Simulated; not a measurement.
# CdHOF: a trial structure relaxed

Where does CdHOF go from the start given, SrCuSF type (P4/nmm, No. 129)?

Program: an electronic-structure code. Level of theory: DFT PBE, scalar-relativistic, plane waves, PAW. These are calculated values, not measurements.

3 further runs of the same task are left out: 3 set aside as unsound or not needed. Runs told in other sessions of the task aren't counted.

### 1 Starting point

Symmetry: P4/nmm, No. 129, tetragonal system. The conventional cell has a = 3.506 Å, b = 3.506 Å, c = 7.673 Å, α = 90.00°, β = 90.00°, γ = 90.00°. Cd (site symmetry 4mm) is surrounded by 4 H at 2.17 Å. Around H (site symmetry -4m2) lie 4 Cd at 2.17 Å. Around O (site symmetry 4mm) lie 4 F at 2.16 Å. F (site symmetry -4m2) has 4 O at 2.16 Å and 4 F at 2.48 Å in its first shell of neighbours.

As a file:

```xyz
8
Lattice="3.5056 0.0000 0.0000 0.0000 3.5056 0.0000 0.0000 0.0000 7.6732" Properties=species:S:1:pos:R:3 pbc="T T T"
Cd    1.7528    0.0000    1.2868
Cd    0.0000    1.7528    6.3864
H     1.7528    1.7528    0.0000
H     0.0000    0.0000    0.0000
O     1.7528    0.0000    5.1012
O     0.0000    1.7528    2.5721
F     1.7528    1.7528    3.8366
F     0.0000    0.0000    3.8366
```

This is candidate A: SrCuSF type (P4/nmm, No. 129).

### 2 Quick check of gap, pressure and forces (candidate A)

File input.yaml:

```yaml
crystal:
  lattice:
    - [3.5056271129, 0.0, 0.0]
    - [0.0, 3.5056271129, 0.0]
    - [0.0, 0.0, 7.6732116205]
  atoms:
    - { symbol: Cd, position: [0.5, 0.0, 0.1677] }
    - { symbol: Cd, position: [0.0, 0.5, 0.8323] }
    - { symbol: H, position: [0.5, 0.5, 0.0] }
    - { symbol: H, position: [0.0, 0.0, 0.0] }
    - { symbol: O, position: [0.5, 0.0, 0.6648] }
    - { symbol: O, position: [0.0, 0.5, 0.3352] }
    - { symbol: F, position: [0.5, 0.5, 0.5] }
    - { symbol: F, position: [0.0, 0.0, 0.5] }
basis:
  ecutwfc: 420
kpoints:
  mp_grid: { grid: [6, 6, 4] }
hamiltonian:
  xc: pbe
scf:
  occupations: { method: gaussian, width: 0.1 }
  lower_state_search: "off"
output:
  forces: true
  stress: true
  eigenvalues: true
```

Run with:

```
$ dft run input.yaml --threads 1 --pin off --max-ram 2560MiB --backend cpu --events-out ev --progress --plain --runs-dir out
```

Standard output (excerpt; [...] marks lines left out):

```text
[...]
SCF converged after 9 iterations
Free energy (F): -19276.475463 eV
[...]
E sigma→0 (E₀):  -19276.429671 eV
Entropy (-TS):   -0.091585 eV (-11.448 meV/atom)
Fermi energy:    6.792300 eV
[...]
--- Forces (eV/Å), atoms counted from 1 ---
  atom   1  Cd     0.00000000     0.00000000     1.47893100
  atom   2  Cd     0.00000000     0.00000000    -1.47893100
  atom   3  H      0.00000000     0.00000000     0.00000000
  atom   4  H      0.00000000     0.00000000    -0.00000000
  atom   5  O      0.00000000     0.00000000     1.66767002
  atom   6  O      0.00000000     0.00000000    -1.66767002
  atom   7  F      0.00000000     0.00000000     0.00000000
  atom   8  F      0.00000000     0.00000000     0.00000000
[...]
--- Stress (GPa, compression-positive) ---
       -0.613820       0.000000       0.000000
        0.000000      -0.613820       0.000000
        0.000000       0.000000      -6.358353
  P = ⅓ Tr σ = -2.5287 GPa (-25.287 kbar)
--- Band table (eV; the first three rows and the last of 30) ---
[...]
```

Run time: 4.3 s. Hardware: 1 thread of Intel Xeon Platinum 8488C (Sapphire Rapids), shared host; peak memory 0.45 GiB.

Read-out: pressure -2.5 GPa, largest force 1.67 eV/Å, gap on this mesh none (metal). With stress or forces this large, a rough relaxation on a coarse mesh goes ahead of the careful one.

[end of part 1 of 3]
